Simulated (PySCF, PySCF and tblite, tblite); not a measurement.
# dimethyl malonate (C₅H₈O₄): conformers and averaged spectra

Aim: find the conformers of dimethyl malonate (C₅H₈O₄) (`COC(=O)CC(=O)OC`), weigh them, and average their properties.

Programs: PySCF 2.14.0 with density-fitted response routines of our own, and tblite 0.8.0. All values are computed, except where a source is named. Atoms count from 0 throughout.

## 1. The starting structure

17 atoms, charge 0, multiplicity 1; geometry from: MMFF94s geometry.

Bonds of the start (Å): C0–H10 1.09, C0–H11 1.08, C0–H9 1.09, C0–O1 1.44, C2–C4 1.50, C2–O3 1.23, C4–C5 1.50, C4–H12 1.09, C4–H13 1.09, C5–O6 1.23, C5–O7 1.36, C8–H14 1.09, C8–H15 1.10, C8–H16 1.10, O1–C2 1.35, O7–C8 1.43.

## 2. GFN2-xTB relaxation, conformer 1

The job: settings as JSON, then the geometry in Å.

```
{"job": {"xc": "GFN2-xTB", "basis": "xTB", "kind": "relax"}, "charge": 0, "multiplicity": 1}
C      3.523700    -0.118100    -0.517700
O      2.235500    -0.751100    -0.608300
C      1.231000    -0.039800    -0.042600
O      1.353400     1.046700     0.513500
C     -0.064900    -0.793400    -0.152300
C     -1.222800     0.097300    -0.499000
O     -1.192000     0.995000    -1.334800
O     -2.318100    -0.277000     0.209500
C     -3.479800     0.501900    -0.068700
H      3.490900     0.847400    -1.030800
H      3.809400     0.009700     0.527100
H      4.245400    -0.761400    -1.008500
H     -0.003600    -1.550500    -0.935200
H     -0.226200    -1.298100     0.794600
H     -3.784000     0.404400    -1.115800
H     -3.306300     1.557500     0.187900
H     -4.298600     0.141500     0.563600
```

The run is started by

```console
OMP_NUM_THREADS=1 python ens_run.py task.json out
```

This one command runs the whole study; its stages follow in the order run.

Log:

```text
step      E/eV     max force
  0    -845.08673    2.417
  1    -845.12416    2.825
  2    -845.20442    0.290
  3    -845.21196    0.242
  4    -845.22349    0.187
  5    -845.22730    0.181
  6    -845.23106    0.123
  7    -845.23209    0.136
  8    -845.23304    0.061
  9    -845.23384    0.068
 10    -845.23439    0.068
 11    -845.23488    0.071
 12    -845.23561    0.087
 13    -845.23645    0.092
 14    -845.23721    0.072
 15    -845.23779    0.057
 16    -845.23828    0.066
 17    -845.23878    0.079
 18    -845.23939    0.088
 19    -845.24021    0.095
 20    -845.24126    0.103
 21    -845.24239    0.100
 22    -845.24338    0.081
 23    -845.24422    0.077
 24    -845.24507    0.074
 25    -845.24595    0.080
 26    -845.24683    0.072
 27    -845.24768    0.082
 28    -845.24855    0.080
 29    -845.24945    0.067
 30    -845.25029    0.073
 31    -845.25096    0.060
 32    -845.25148    0.071
 33    -845.25196    0.070
 34    -845.25232    0.095
 35    -845.25263    0.089
 36    -845.25295    0.049
 37    -845.25343    0.047
 38    -845.25401    0.053
 39    -845.25532    0.079
 40    -845.25708    0.102
 41    -845.25843    0.104
 42    -845.25942    0.062
 43    -845.26013    0.069
 44    -845.26077    0.058
 45    -845.26126    0.049
 46    -845.26168    0.055
 47    -845.26203    0.061
 48    -845.26278    0.071
 49    -845.26416    0.092
 50    -845.26685    0.126
 51    -845.26685    0.379
 52    -845.27146    0.265
 53    -845.27327    0.116
 54    -845.27541    0.131
 55    -845.27756    0.136
 56    -845.27986    0.132
 57    -845.28157    0.108
 58    -845.28301    0.074
 59    -845.28455    0.107
 60    -845.28510    0.058
 61    -845.28525    0.170
 62    -845.28572    0.074
 63    -845.28609    0.035
 64    -845.28609    0.035
 65    -845.28616    0.034
 66    -845.28645    0.062
 67    -845.28661    0.057
 68    -845.28675    0.038
 69    -845.28688    0.021
 70    -845.28696    0.025
 71    -845.28701    0.019
 72    -845.28704    0.015
 73    -845.28707    0.015
 74    -845.28709    0.017
 75    -845.28712    0.016
 76    -845.28716    0.025
 77    -845.28722    0.029
 78    -845.28730    0.023
 79    -845.28737    0.017
 80    -845.28741    0.016
 81    -845.28745    0.019
 82    -845.28750    0.021
 83    -845.28754    0.015
 84    -845.28756    0.011
 85    -845.28758    0.010
 86    -845.28760    0.011
 87    -845.28762    0.009
 88    -845.28763    0.007
 89    -845.28763    0.008
 90    -845.28765    0.011
 91    -845.28767    0.013
 92    -845.28769    0.012
 93    -845.28770    0.007
 94    -845.28770    0.006
 95    -845.28771    0.007
 96    -845.28772    0.008
 97    -845.28772    0.006
 98    -845.28772    0.004
```

Relaxing gained 0.201 eV and moved the atoms by 0.55 Å on average (rms).

**GFN2-xTB relaxation, conformer 2**

The job: settings as JSON, then the geometry in Å.

```
{"job": {"xc": "GFN2-xTB", "basis": "xTB", "kind": "relax"}, "charge": 0, "multiplicity": 1}
C     -2.485500     1.235900     0.010000
O     -1.408900     0.453700    -0.478000
C     -1.254800    -0.752300     0.166400
O     -2.009100    -1.161200     1.032000
C     -0.129800    -1.537200    -0.400000
C      1.132300    -0.757700    -0.567000
O      1.843500    -0.798900    -1.568400
O      1.441700    -0.056900     0.571600
C      2.658600     0.678200     0.494200
H     -3.448600     0.724200    -0.161200
H     -2.368900     1.463400     1.072400
H     -2.504000     2.177100    -0.543500
H      0.076600    -2.390000     0.252500
H     -0.438300    -1.918500    -1.387100
H      2.779600     1.223400     1.440800
H      2.603000     1.418300    -0.303600
H      3.505800     0.010500     0.359000
```

Log:

```text
step      E/eV     max force
  0    -845.09572    2.419
  1    -845.16778    2.796
  2    -845.23552    0.456
  3    -845.24465    0.251
  4    -845.25489    0.202
  5    -845.26080    0.204
  6    -845.26426    0.166
  7    -845.26563    0.144
  8    -845.26642    0.122
  9    -845.26694    0.073
 10    -845.26741    0.048
 11    -845.26761    0.052
 12    -845.26797    0.055
 13    -845.26828    0.042
 14    -845.26867    0.060
 15    -845.26906    0.067
 16    -845.26951    0.054
 17    -845.26995    0.052
 18    -845.27036    0.059
 19    -845.27077    0.057
 20    -845.27123    0.058
 21    -845.27172    0.048
 22    -845.27219    0.051
 23    -845.27259    0.046
 24    -845.27295    0.048
 25    -845.27322    0.036
 26    -845.27322    0.036
 27    -845.27332    0.029
 28    -845.27349    0.053
 29    -845.27359    0.041
 30    -845.27374    0.051
 31    -845.27401    0.041
 32    -845.27412    0.036
 33    -845.27432    0.050
 34    -845.27446    0.054
 35    -845.27463    0.043
 36    -845.27484    0.033
 37    -845.27500    0.034
 38    -845.27512    0.030
 39    -845.27522    0.028
 40    -845.27531    0.027
 41    -845.27537    0.016
 42    -845.27541    0.013
 43    -845.27544    0.015
 44    -845.27549    0.024
 45    -845.27558    0.034
 46    -845.27571    0.037
 47    -845.27585    0.027
 48    -845.27598    0.028
 49    -845.27610    0.024
 50    -845.27621    0.032
 51    -845.27631    0.025
 52    -845.27638    0.018
 53    -845.27644    0.019
 54    -845.27649    0.021
 55    -845.27654    0.023
 56    -845.27660    0.016
 57    -845.27665    0.017
 58    -845.27670    0.018
 59    -845.27675    0.018
 60    -845.27679    0.013
 61    -845.27680    0.009
 62    -845.27681    0.007
 63    -845.27682    0.008
 64    -845.27683    0.006
 65    -845.27683    0.005
 66    -845.27683    0.004
 67    -845.27684    0.005
 68    -845.27684    0.006
 69    -845.27684    0.005
 70    -845.27685    0.005
 71    -845.27685    0.005
 72    -845.27685    0.004
```

The energy fell by 0.181 eV, and the atoms moved 0.10 Å (root mean square).

## 3. Shieldings, conformer 1: wB97X-D/pcSseg-1 in chloroform

The job: settings as JSON, then the geometry in Å.

```
{"job": {"xc": "wB97X-D", "basis": "pcSseg-1", "solvent": "chloroform", "kind": "nmr", "pop": true}, "charge": 0, "multiplicity": 1}
C      3.232273     0.252895    -0.617659
O      2.055128    -0.539531    -0.725221
C      1.119871    -0.367249     0.204662
O      1.217125     0.370017     1.146595
C     -0.098607    -1.226122    -0.099368
C     -1.172861    -0.296774    -0.644502
O     -1.173021     0.171086    -1.749661
O     -2.103922    -0.068539     0.277408
C     -3.146280     0.838855    -0.062151
H      3.068102     1.220021    -1.096044
H      3.487241     0.409299     0.432033
H      4.021610    -0.290717    -1.131340
H      0.164512    -1.962455    -0.856395
H     -0.458209    -1.687514     0.818358
H     -3.394981     0.748442    -1.121109
H     -2.825637     1.861001     0.146367
H     -3.999341     0.579316     0.560202
```

Log:

```text
coarse grid: 14736 points
cycle   1  E = -495.6465908339  dE =  1.819e+00  |g| = 1.307e+00  |ddm| = 3.545e+00
cycle   2  E = -495.4292152246  dE =  2.174e-01  |g| = 1.781e+00  |ddm| = 1.663e+00
cycle   3  E = -495.9598220250  dE = -5.306e-01  |g| = 1.554e-01  |ddm| = 9.965e-01
cycle   4  E = -495.9630147186  dE = -3.193e-03  |g| = 8.458e-02  |ddm| = 1.160e-01
cycle   5  E = -495.9641872584  dE = -1.173e-03  |g| = 1.387e-02  |ddm| = 4.785e-02
cycle   6  E = -495.9642318947  dE = -4.464e-05  |g| = 4.503e-03  |ddm| = 1.486e-02
cycle   7  E = -495.9642377555  dE = -5.861e-06  |g| = 1.031e-03  |ddm| = 4.896e-03
final grid: 143848 points
cycle   8  E = -496.0593261207  dE = -1.835e-04  |g| = 4.323e-03  |ddm| = 3.801e-02
cycle   9  E = -496.0593291253  dE = -3.005e-06  |g| = 3.350e-03  |ddm| = 6.266e-03
cycle  10  E = -496.0593310771  dE = -1.952e-06  |g| = 1.042e-03  |ddm| = 2.433e-03
cycle  11  E = -496.0593312541  dE = -1.770e-07  |g| = 4.932e-04  |ddm| = 9.758e-04
cycle  12  E = -496.0593313017  dE = -4.759e-08  |g| = 8.475e-05  |ddm| = 3.537e-04
cycle  13  E = -496.0593313033  dE = -1.575e-09  |g| = 4.463e-05  |ddm| = 1.023e-04
cycle  14  E = -496.0593313038  dE = -5.250e-10  |g| = 6.635e-06  |ddm| = 4.956e-05
converged SCF energy = -496.0593313038

GIAO shielding tensors (ppm)
atom      isotropic    diamagn.    paramagn.     s11        s22        s33       span
  0 C      132.652     243.267    -110.615     98.664    118.504    180.789     82.125
  1 O      137.022     402.230    -265.208    -42.099    223.769    229.397    271.497
  2 C       10.863     254.897    -244.034    -85.691     46.141     72.138    157.829
  3 O      -76.705     406.698    -483.403   -345.835   -201.677    317.396    663.231
  4 C      137.931     249.249    -111.318    127.925    136.187    149.682     21.756
  5 C       10.879     254.376    -243.498    -85.682     46.171     72.147    157.828
  6 O      -76.859     405.498    -482.358   -346.020   -201.787    317.228    663.248
  7 O      137.062     402.876    -265.813    -42.044    223.833    229.398    271.441
  8 C      132.646     242.756    -110.110     98.650    118.501    180.787     82.137
  9 H       28.128      29.163      -1.035     23.799     26.377     34.208     10.409
 10 H       27.128      28.275      -1.147     23.398     26.036     31.950      8.551
 11 H       27.908      26.701       1.206     23.979     26.166     33.579      9.600
 12 H       28.315      30.615      -2.300     25.419     28.226     31.299      5.881
 13 H       28.318      30.885      -2.567     25.419     28.227     31.307      5.889
 14 H       27.128      27.790      -0.662     23.399     26.033     31.950      8.551
 15 H       28.129      29.281      -1.152     23.806     26.372     34.208     10.402
 16 H       27.908      26.821       1.087     23.975     26.168     33.581      9.606
```

Run time: 58 s. Hardware: 1 thread of Intel Xeon Platinum 8259CL at 2.50GHz, shared host; peak memory 1 GiB.

In short: HOMO -10.26 eV, LUMO 1.49 eV; dipole 0.94 D.

## 4. Single-point energy, conformer 1: PBE0/def2-SVP in chloroform

The job, as its differences from that of step 3:

```diff
@@ -1,2 +1,2 @@
-{"job": {"xc": "wB97X-D", "basis": "pcSseg-1", "solvent": "chloroform", "kind": "nmr", "pop": true}, "charge": 0, "multiplicity": 1}
+{"job": {"xc": "PBE0", "basis": "def2-SVP", "solvent": "chloroform", "kind": "sp"}, "charge": 0, "multiplicity": 1}
 C      3.232273     0.252895    -0.617659
```

Log:

```text
coarse grid: 14736 points
cycle   1  E = -494.9945146430  dE =  1.534e+00  |g| = 1.179e+00  |ddm| = 4.331e+00
cycle   2  E = -494.4233548398  dE =  5.712e-01  |g| = 2.105e+00  |ddm| = 2.636e+00
cycle   3  E = -495.2433711102  dE = -8.200e-01  |g| = 2.712e-01  |ddm| = 1.865e+00
cycle   4  E = -495.2560002305  dE = -1.263e-02  |g| = 1.035e-01  |ddm| = 2.749e-01
cycle   5  E = -495.2578396276  dE = -1.839e-03  |g| = 2.228e-02  |ddm| = 8.096e-02
cycle   6  E = -495.2579523030  dE = -1.127e-04  |g| = 4.709e-03  |ddm| = 2.366e-02
cycle   7  E = -495.2579569190  dE = -4.616e-06  |g| = 1.176e-03  |ddm| = 4.542e-03
final grid: 143848 points
cycle   8  E = -495.3514369179  dE = -1.482e-05  |g| = 1.557e-02  |ddm| = 3.316e-02
cycle   9  E = -495.3513726592  dE =  6.426e-05  |g| = 2.427e-02  |ddm| = 2.861e-02
cycle  10  E = -495.3514820812  dE = -1.094e-04  |g| = 2.366e-03  |ddm| = 1.809e-02
cycle  11  E = -495.3514831515  dE = -1.070e-06  |g| = 3.859e-04  |ddm| = 1.814e-03
cycle  12  E = -495.3514831782  dE = -2.668e-08  |g| = 1.159e-04  |ddm| = 3.816e-04
cycle  13  E = -495.3514831811  dE = -2.902e-09  |g| = 1.515e-05  |ddm| = 1.113e-04
cycle  14  E = -495.3514831811  dE = -4.684e-11  |g| = 4.468e-06  |ddm| = 1.960e-05
converged SCF energy = -495.3514831811
```

It took 18 s on 1 thread of Intel Xeon Platinum 8259CL at 2.50GHz, shared host; peak memory 0.77 GiB.

Key values: HOMO -8.14 eV, LUMO -0.21 eV; dipole 0.80 D.

## 5. Shieldings, conformer 2: wB97X-D/pcSseg-1 in chloroform

The job: settings as JSON, then the geometry in Å.

```
{"job": {"xc": "wB97X-D", "basis": "pcSseg-1", "solvent": "chloroform", "kind": "nmr", "pop": false}, "charge": 0, "multiplicity": 1}
C     -2.427333     1.247503    -0.007843
O     -1.407094     0.376404    -0.480142
C     -1.250424    -0.766998     0.189258
O     -1.910308    -1.091163     1.136328
C     -0.132328    -1.593919    -0.421185
C      1.122686    -0.756164    -0.593146
O      1.761178    -0.669202    -1.604188
O      1.427510    -0.129540     0.544615
C      2.587560     0.692862     0.518527
H     -3.407235     0.781949    -0.129473
H     -2.272966     1.472235     1.049041
H     -2.357366     2.150641    -0.608123
H      0.073601    -2.435902     0.240671
H     -0.437864    -1.961570    -1.401439
H      2.633041     1.184534     1.486580
H      2.511760     1.427044    -0.285560
H      3.478583     0.083315     0.356169
```

Log:

```text
coarse grid: 14736 points
cycle   1  E = -495.6494444950  dE =  1.813e+00  |g| = 1.305e+00  |ddm| = 3.561e+00
cycle   2  E = -495.4248359570  dE =  2.246e-01  |g| = 1.792e+00  |ddm| = 1.722e+00
cycle   3  E = -495.9610269233  dE = -5.362e-01  |g| = 1.692e-01  |ddm| = 1.036e+00
cycle   4  E = -495.9649663968  dE = -3.939e-03  |g| = 8.515e-02  |ddm| = 1.242e-01
cycle   5  E = -495.9661568141  dE = -1.190e-03  |g| = 1.396e-02  |ddm| = 4.839e-02
cycle   6  E = -495.9662018644  dE = -4.505e-05  |g| = 4.541e-03  |ddm| = 1.518e-02
cycle   7  E = -495.9662076655  dE = -5.801e-06  |g| = 1.036e-03  |ddm| = 4.968e-03
final grid: 143848 points
cycle   8  E = -496.0622716708  dE = -1.897e-04  |g| = 5.113e-03  |ddm| = 3.972e-02
cycle   9  E = -496.0622750886  dE = -3.418e-06  |g| = 4.009e-03  |ddm| = 7.202e-03
cycle  10  E = -496.0622779269  dE = -2.838e-06  |g| = 1.227e-03  |ddm| = 2.632e-03
cycle  11  E = -496.0622781499  dE = -2.230e-07  |g| = 5.344e-04  |ddm| = 1.108e-03
cycle  12  E = -496.0622782107  dE = -6.082e-08  |g| = 5.463e-05  |ddm| = 4.312e-04
cycle  13  E = -496.0622782117  dE = -1.045e-09  |g| = 3.143e-05  |ddm| = 1.119e-04
cycle  14  E = -496.0622782119  dE = -2.234e-10  |g| = 9.721e-06  |ddm| = 3.568e-05
converged SCF energy = -496.0622782119

GIAO shielding tensors (ppm)
atom      isotropic    diamagn.    paramagn.     s11        s22        s33       span
  0 C      131.798     243.438    -111.639    100.802    115.885    178.708     77.906
  1 O      146.023     405.312    -259.289    -36.950    232.682    242.337    279.286
  2 C       10.082     252.272    -242.190    -87.945     44.371     73.819    161.764
  3 O      -96.401     403.512    -499.913   -367.388   -218.978    297.162    664.550
  4 C      138.788     249.637    -110.849    122.457    137.589    156.317     33.860
  5 C       10.087     252.276    -242.189    -87.952     44.387     73.826    161.778
  6 O      -96.486     403.517    -500.003   -367.551   -219.063    297.156    664.706
  7 O      146.058     405.310    -259.252    -36.951    232.739    242.386    279.338
  8 C      131.798     243.446    -111.649    100.806    115.900    178.687     77.881
  9 H       27.935      27.583       0.352     24.096     25.500     34.210     10.114
 10 H       27.747      30.040      -2.293     24.163     25.819     33.258      9.096
 11 H       27.855      28.938      -1.083     24.006     26.322     33.238      9.232
 12 H       28.351      29.148      -0.798     25.727     27.483     31.842      6.114
 13 H       28.349      29.139      -0.790     25.723     27.479     31.843      6.120
 14 H       27.855      28.939      -1.084     24.007     26.321     33.237      9.230
 15 H       27.743      30.043      -2.300     24.163     25.818     33.248      9.084
 16 H       27.940      27.587       0.353     24.097     25.505     34.218     10.121
```

Run time: 60 s. Hardware: 1 thread of Intel Xeon Platinum 8259CL at 2.50GHz, shared host; peak memory 1.1 GiB.

This run: HOMO -10.00 eV, LUMO 1.83 eV; dipole 2.09 D.

(Continued in part 2 of 3.)
